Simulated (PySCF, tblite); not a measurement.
# C₃H₃F₆P: changes of charge

What do calculations give for the changes of charge of C₃H₃F₆P (`CP(C(F)(F)F)C(F)(F)F`)?

Programs: tblite 0.8.0 and PySCF 2.14.0, with routines of our own; each step states its level. All values are computed. Atoms count from 0.

## 1. The starting structure

13 atoms, charge 0, multiplicity 1; geometry from: start built from the parent or by distance geometry.

## 2. Geometry optimisation with GFN2-xTB

Job settings and geometry (Å):

```
{"job": {"kind": "relax", "xc": "GFN2-xTB", "basis": "xTB"}, "charge": 0, "multiplicity": 1}
C     -0.815500    -1.387400    -0.107900
P     -0.183200     0.158900    -0.851700
C     -0.673800     1.335500     0.323900
F     -0.410100     0.934500     1.528300
F     -0.078700     2.477300     0.021700
F     -2.022300     1.435100     0.124500
C      1.499000     0.081200    -0.376000
F      1.592600    -0.222300     0.931200
F      2.023500    -0.900500    -1.128500
F      2.029500     1.254500    -0.646300
H     -0.577400    -1.505000     0.946200
H     -0.457700    -2.261600    -0.639600
H     -1.934500    -1.399200    -0.161300
```

On the command line:

```bash
$ OMP_NUM_THREADS=1 python redox_run.py task.json out
```

One launch serves the whole session: the jobs run in the order shown.

The program printed:

```text
step      E/eV     max force
  0   -1056.59315    5.887
  1   -1057.12873    2.518
  2   -1057.40157    0.897
  3   -1057.49514    0.641
  4   -1057.54725    0.854
  5   -1057.58432    0.615
  6   -1057.61179    0.369
  7   -1057.62912    0.330
  8   -1057.63911    0.274
  9   -1057.64322    0.127
 10   -1057.64448    0.073
 11   -1057.64513    0.081
 12   -1057.64580    0.101
 13   -1057.64648    0.077
 14   -1057.64724    0.090
 15   -1057.64833    0.099
 16   -1057.65001    0.157
 17   -1057.65186    0.165
 18   -1057.65290    0.088
 19   -1057.65325    0.036
 20   -1057.65343    0.034
 21   -1057.65364    0.056
 22   -1057.65391    0.060
 23   -1057.65410    0.032
 24   -1057.65417    0.018
 25   -1057.65421    0.019
 26   -1057.65425    0.023
 27   -1057.65428    0.019
 28   -1057.65430    0.015
 29   -1057.65432    0.016
 30   -1057.65433    0.016
 31   -1057.65436    0.018
 32   -1057.65438    0.015
 33   -1057.65440    0.007
```

Along the way: (not every step is listed)

```
step  energy from step 0 (eV)  largest force (eV/Å)
   0                   0.0000                5.8868
   1                  -0.5356                2.5181
   2                  -0.8084                0.8965
   3                  -0.9020                0.6411
   4                  -0.9541                0.8538
   5                  -0.9912                0.6153
   6                  -1.0186                0.3691
   7                  -1.0360                0.3301
   8                  -1.0460                0.2737
  10                  -1.0513                0.0728
  12                  -1.0527                0.1011
  14                  -1.0541                0.0905
  16                  -1.0569                0.1570
  18                  -1.0598                0.0876
  20                  -1.0603                0.0340
  22                  -1.0608                0.0602
  24                  -1.0610                0.0177
  26                  -1.0611                0.0230
  28                  -1.0611                0.0151
  29                  -1.0612                0.0164
  30                  -1.0612                0.0157
  31                  -1.0612                0.0180
  32                  -1.0612                0.0153
  33                  -1.0612                0.0072
```

Close pairs (by a distance rule), those that changed most:

```
  bond  before (Å)  after (Å)  change (Å)
 P1–C2       1.734      1.900      +0.166
 P1–C6       1.750      1.900      +0.150
 C2–F3       1.297      1.337      +0.041
C0–H12       1.120      1.090      -0.030
 C2–F5       1.367      1.341      -0.025
 C6–F9       1.316      1.332      +0.016
 C2–F4       1.323      1.332      +0.010
 C6–F7       1.345      1.337      -0.008
```

The final coordinates are the input of the step that follows.

## 3. Harmonic vibrations with GFN2-xTB

Job settings and geometry (Å):

```
{"job": {"kind": "ir", "xc": "GFN2-xTB", "basis": "xTB"}, "charge": 0, "multiplicity": 1}
C     -0.841114    -1.396211    -0.107217
P     -0.251063     0.100251    -0.991828
C     -0.789339     1.370222     0.315471
F     -0.540616     1.011049     1.579439
F     -0.223236     2.559516     0.116587
F     -2.117158     1.531395     0.215370
C      1.558340     0.012510    -0.417852
F      1.720761    -0.294368     0.873651
F      2.172370    -0.949659    -1.122148
F      2.206670     1.153882    -0.644855
H     -0.517628    -1.410188     0.934850
H     -0.457042    -2.272941    -0.628650
H     -1.929720    -1.414484    -0.158275
```

The program printed:

```text
mode    cm-1     km/mol
  1      16.7      0.11
  2      56.1      1.31
  3      98.1      2.71
  4     137.1      0.91
  5     190.0      0.04
  6     194.2      4.10
  7     210.7      4.47
  8     243.5      1.20
  9     258.7      0.87
 10     319.9      9.24
 11     418.2     35.35
 12     418.8     38.63
 13     458.6      6.36
 14     471.2      0.73
 15     476.4     11.20
 16     499.1      3.62
 17     667.8      7.38
 18     669.9     15.87
 19     753.8     15.79
 20     883.9     24.35
 21     909.7     20.01
 22    1031.7    283.79
 23    1059.2     97.60
 24    1061.6     56.38
 25    1072.5     83.14
 26    1078.7    430.90
 27    1100.3    429.87
 28    1322.5      3.49
 29    1407.3     14.30
 30    1421.7     10.89
 31    2985.1      6.50
 32    3005.7      0.10
 33    3010.5      3.72
ZPE 166.936  H(298)-E 198.884  G(298)-E 70.130 kJ/mol  S 431.84 J/(mol K)
```

Which atoms move in the most intense modes:

```
cm⁻¹  km/mol                               atoms
 418    35.4                             P1 59 %
 419    38.6  P1 42 %, F7 14 %, F3 13 %, F9 12 %
1032   283.8  C2 35 %, C6 34 %, F5 12 %, F8 12 %
1059    97.6  C2 36 %, C6 34 %, F7 10 %, F3 10 %
1062    56.4  C6 36 %, C2 34 %, F8 15 %, F5 14 %
1072    83.1  C6 35 %, C2 34 %, F9 15 %, F4 14 %
1079   430.9  C6 36 %, C2 36 %, F7 13 %, F3 13 %
1100   429.9  C2 35 %, C6 34 %, F4 14 %, F9 14 %
```

## 4. Relaxing the molecule at PBE0-D3(BJ)/def2-SVP

The job, as its differences from that of step 3:

```diff
@@ -1,2 +1,2 @@
-{"job": {"kind": "ir", "xc": "GFN2-xTB", "basis": "xTB"}, "charge": 0, "multiplicity": 1}
+{"job": {"xc": "PBE0", "basis": "def2-SVP", "d3": "d3bj", "grid": 1, "kind": "geom"}, "charge": 0, "multiplicity": 1}
 C     -0.841114    -1.396211    -0.107217
```

The program printed:

```text
step   0  E = -1055.07249847  max force = 0.007639
step   1  E = -1055.07304895  max force = 0.004069
step   2  E = -1055.07317487  max force = 0.001162
step   3  E = -1055.07321697  max force = 0.001158
step   4  E = -1055.07320487  max force = 0.002238
step   5  E = -1055.07328854  max force = 0.001331
step   6  E = -1055.07333824  max force = 0.001051
step   7  E = -1055.07334847  max force = 0.000360
optimisation converged
```

Wall time 2.2 min (1 thread of Intel Xeon Platinum 8259CL at 2.50GHz, shared host); peak memory 0.65 GiB.

Step by step:

```
step  energy from step 0 (eV)  largest force component (eV/Å)
   0                   0.0000                          0.3928
   1                  -0.0150                          0.2092
   2                  -0.0184                          0.0598
   3                  -0.0196                          0.0595
   4                  -0.0192                          0.1151
   5                  -0.0215                          0.0684
   6                  -0.0229                          0.0540
   7                  -0.0231                          0.0185
```

Distances of close pairs at the start and the end, largest changes first:

```
  bond  before (Å)  after (Å)  change (Å)
C0–H12       1.090      1.100      +0.010
C0–H11       1.090      1.100      +0.010
 P1–C2       1.900      1.893      -0.008
 P1–C6       1.900      1.893      -0.008
C0–H10       1.091      1.098      +0.007
 C2–F5       1.341      1.337      -0.005
 C2–F3       1.337      1.333      -0.005
 C6–F7       1.337      1.333      -0.005
```

The final coordinates are the input of the step that follows.

```
                         at the end point                value
rotational constants (GHz, main isotopes)  1.751, 0.910, 0.792
                        dipole moment (D)                 2.26
```

## 5. Harmonic vibrations (C3H3F6P): PBE0-D3(BJ)/def2-SVP

Job settings and geometry (Å):

```
{"job": {"xc": "PBE0", "basis": "def2-SVP", "d3": "d3bj", "grid": 2, "kind": "hessian"}, "charge": 0, "multiplicity": 1}
C     -0.866727    -1.394977    -0.081571
P     -0.213453     0.081502    -0.961495
C     -0.780894     1.406637     0.264873
F     -0.596223     1.102321     1.549180
F     -0.154834     2.555356     0.025066
F     -2.092356     1.595902     0.088871
C      1.583324    -0.029990    -0.377090
F      1.733227    -0.231093     0.931895
F      2.156410    -1.061677    -1.004739
F      2.248791     1.076146    -0.696214
H     -0.570885    -1.415779     0.976074
H     -0.491516    -2.293560    -0.592190
H     -1.963415    -1.388795    -0.160834
```

The program printed:

```text
coarse grid: 13264 points
cycle   1  E = -1054.6730854434  dE =  1.585e+00  |g| = 1.232e+00  |ddm| = 3.777e+00
cycle   2  E = -1054.3499246300  dE =  3.232e-01  |g| = 1.883e+00  |ddm| = 2.078e+00
cycle   3  E = -1054.9415836053  dE = -5.917e-01  |g| = 5.220e-02  |ddm| = 1.331e+00
cycle   4  E = -1054.9419157506  dE = -3.321e-04  |g| = 3.758e-02  |ddm| = 9.266e-02
cycle   5  E = -1054.9421591181  dE = -2.434e-04  |g| = 9.768e-03  |ddm| = 3.474e-02
cycle   6  E = -1054.9421745500  dE = -1.543e-05  |g| = 1.529e-03  |ddm| = 8.720e-03
cycle   7  E = -1054.9421750008  dE = -4.509e-07  |g| = 5.055e-04  |ddm| = 1.886e-03
final grid: 131296 points
cycle   8  E = -1055.0732144253  dE = -4.109e-05  |g| = 9.243e-03  |ddm| = 2.893e-02
cycle   9  E = -1055.0732027362  dE =  1.169e-05  |g| = 1.227e-02  |ddm| = 1.570e-02
cycle  10  E = -1055.0732315688  dE = -2.883e-05  |g| = 5.594e-04  |ddm| = 8.977e-03
cycle  11  E = -1055.0732316285  dE = -5.972e-08  |g| = 2.230e-04  |ddm| = 8.869e-04
cycle  12  E = -1055.0732316386  dE = -1.015e-08  |g| = 4.948e-05  |ddm| = 2.194e-04
cycle  13  E = -1055.0732316392  dE = -5.712e-10  |g| = 1.231e-05  |ddm| = 6.932e-05
cycle  14  E = -1055.0732316392  dE = -3.547e-11  |g| = 3.794e-06  |ddm| = 1.882e-05
converged SCF energy = -1055.0732316392

mode    cm-1
  1      13.5
  2      63.9
  3     117.8
  4     147.7
  5     181.7
  6     195.5
  7     249.9
  8     281.4
  9     285.2
 10     361.9
 11     451.0
 12     453.8
 13     538.8
 14     550.1
 15     555.7
 16     573.3
 17     723.2
 18     770.1
 19     770.9
 20     890.7
 21     909.7
 22    1182.7
 23    1195.5
 24    1216.6
 25    1227.3
 26    1243.4
 27    1263.0
 28    1303.6
 29    1431.0
 30    1441.6
 31    3071.4
 32    3184.1
 33    3197.1
ZPE 179.698  H(298)-E 209.878  G(298)-E 84.096 kJ/mol  S 421.88 J/(mol K)
```

Wall time 12 min (1 thread of Intel Xeon Platinum 8259CL at 2.50GHz, shared host); peak memory 2.4 GiB.

Zero-point energy 179.70 kJ/mol (xTB gave 166.94).

## 6. Single point (C3H3F6P): wB97X-D3(BJ)/ma-def2-SVP

Geometry: PBE0-D3(BJ)/def2-SVP.

The job, as its differences from that of step 5:

```diff
@@ -1,2 +1,2 @@
-{"job": {"xc": "PBE0", "basis": "def2-SVP", "d3": "d3bj", "grid": 2, "kind": "hessian"}, "charge": 0, "multiplicity": 1}
+{"job": {"kind": "sp", "xc": "wB97X", "basis": "ma-def2-SVP", "d3": "d3bj", "grid": 2}, "charge": 0, "multiplicity": 1}
 C     -0.866727    -1.394977    -0.081571
```

The program printed:

```text
coarse grid: 13264 points
cycle   1  E = -1055.5589937094  dE =  1.808e+00  |g| = 1.279e+00  |ddm| = 4.042e+00
cycle   2  E = -1055.5646821648  dE = -5.688e-03  |g| = 1.399e+00  |ddm| = 2.214e+00
cycle   3  E = -1055.8768967730  dE = -3.122e-01  |g| = 7.744e-02  |ddm| = 1.141e+00
cycle   4  E = -1055.8780834584  dE = -1.187e-03  |g| = 2.868e-02  |ddm| = 1.192e-01
cycle   5  E = -1055.8783002814  dE = -2.168e-04  |g| = 7.850e-03  |ddm| = 4.893e-02
cycle   6  E = -1055.8783155847  dE = -1.530e-05  |g| = 3.171e-03  |ddm| = 1.582e-02
cycle   7  E = -1055.8783180792  dE = -2.494e-06  |g| = 8.428e-04  |ddm| = 6.392e-03
final grid: 131296 points
cycle   8  E = -1056.0298876080  dE = -4.274e-05  |g| = 5.800e-03  |ddm| = 3.348e-02
cycle   9  E = -1056.0298884272  dE = -8.191e-07  |g| = 5.543e-03  |ddm| = 7.534e-03
cycle  10  E = -1056.0298929958  dE = -4.569e-06  |g| = 3.928e-04  |ddm| = 3.675e-03
cycle  11  E = -1056.0298930272  dE = -3.139e-08  |g| = 1.595e-04  |ddm| = 7.136e-04
cycle  12  E = -1056.0298930345  dE = -7.385e-09  |g| = 3.255e-05  |ddm| = 3.036e-04
converged SCF energy = -1056.0298930345
```

Wall time 18 s (1 thread of Intel Xeon Platinum 8259CL at 2.50GHz, shared host); peak memory 0.99 GiB.

## 7. Single point (C3H3F6P+ (doublet)): wB97X-D3(BJ)/ma-def2-SVP

Geometry: PBE0-D3(BJ)/def2-SVP, that of another charge or spin state.

The job, as its differences from that of step 6:

```diff
@@ -1,2 +1,2 @@
-{"job": {"kind": "sp", "xc": "wB97X", "basis": "ma-def2-SVP", "d3": "d3bj", "grid": 2}, "charge": 0, "multiplicity": 1}
+{"job": {"kind": "sp", "xc": "wB97X", "basis": "ma-def2-SVP", "d3": "d3bj", "grid": 2}, "charge": 1, "multiplicity": 2}
 C     -0.866727    -1.394977    -0.081571
```

The program printed:

```text
final grid: 131296 points
cycle   1  E = -1055.6208465202  dE = -3.327e-02  |g| = 1.435e-01  |ddm| = 8.434e-01
cycle   2  E = -1055.6258342730  dE = -4.988e-03  |g| = 1.195e-01  |ddm| = 4.578e-01
cycle   3  E = -1055.6310686025  dE = -5.234e-03  |g| = 2.031e-02  |ddm| = 1.421e-01
cycle   4  E = -1055.6312426603  dE = -1.741e-04  |g| = 4.225e-03  |ddm| = 2.458e-02
cycle   5  E = -1055.6312779312  dE = -3.527e-05  |g| = 1.972e-03  |ddm| = 1.792e-02
cycle   6  E = -1055.6312856208  dE = -7.690e-06  |g| = 7.578e-04  |ddm| = 6.593e-03
cycle   7  E = -1055.6312879355  dE = -2.315e-06  |g| = 4.473e-04  |ddm| = 3.834e-03
cycle   8  E = -1055.6312885175  dE = -5.820e-07  |g| = 2.621e-04  |ddm| = 1.785e-03
cycle   9  E = -1055.6312887936  dE = -2.761e-07  |g| = 1.279e-04  |ddm| = 1.407e-03
cycle  10  E = -1055.6312888911  dE = -9.750e-08  |g| = 6.899e-05  |ddm| = 9.087e-04
cycle  11  E = -1055.6312889209  dE = -2.981e-08  |g| = 3.455e-05  |ddm| = 5.862e-04
cycle  12  E = -1055.6312889251  dE = -4.165e-09  |g| = 1.409e-05  |ddm| = 2.175e-04
converged SCF energy = -1055.6312889251
```

Wall time 40 s (1 thread of Intel Xeon Platinum 8259CL at 2.50GHz, shared host); peak memory 1.2 GiB.

[end of part 1 of 3]
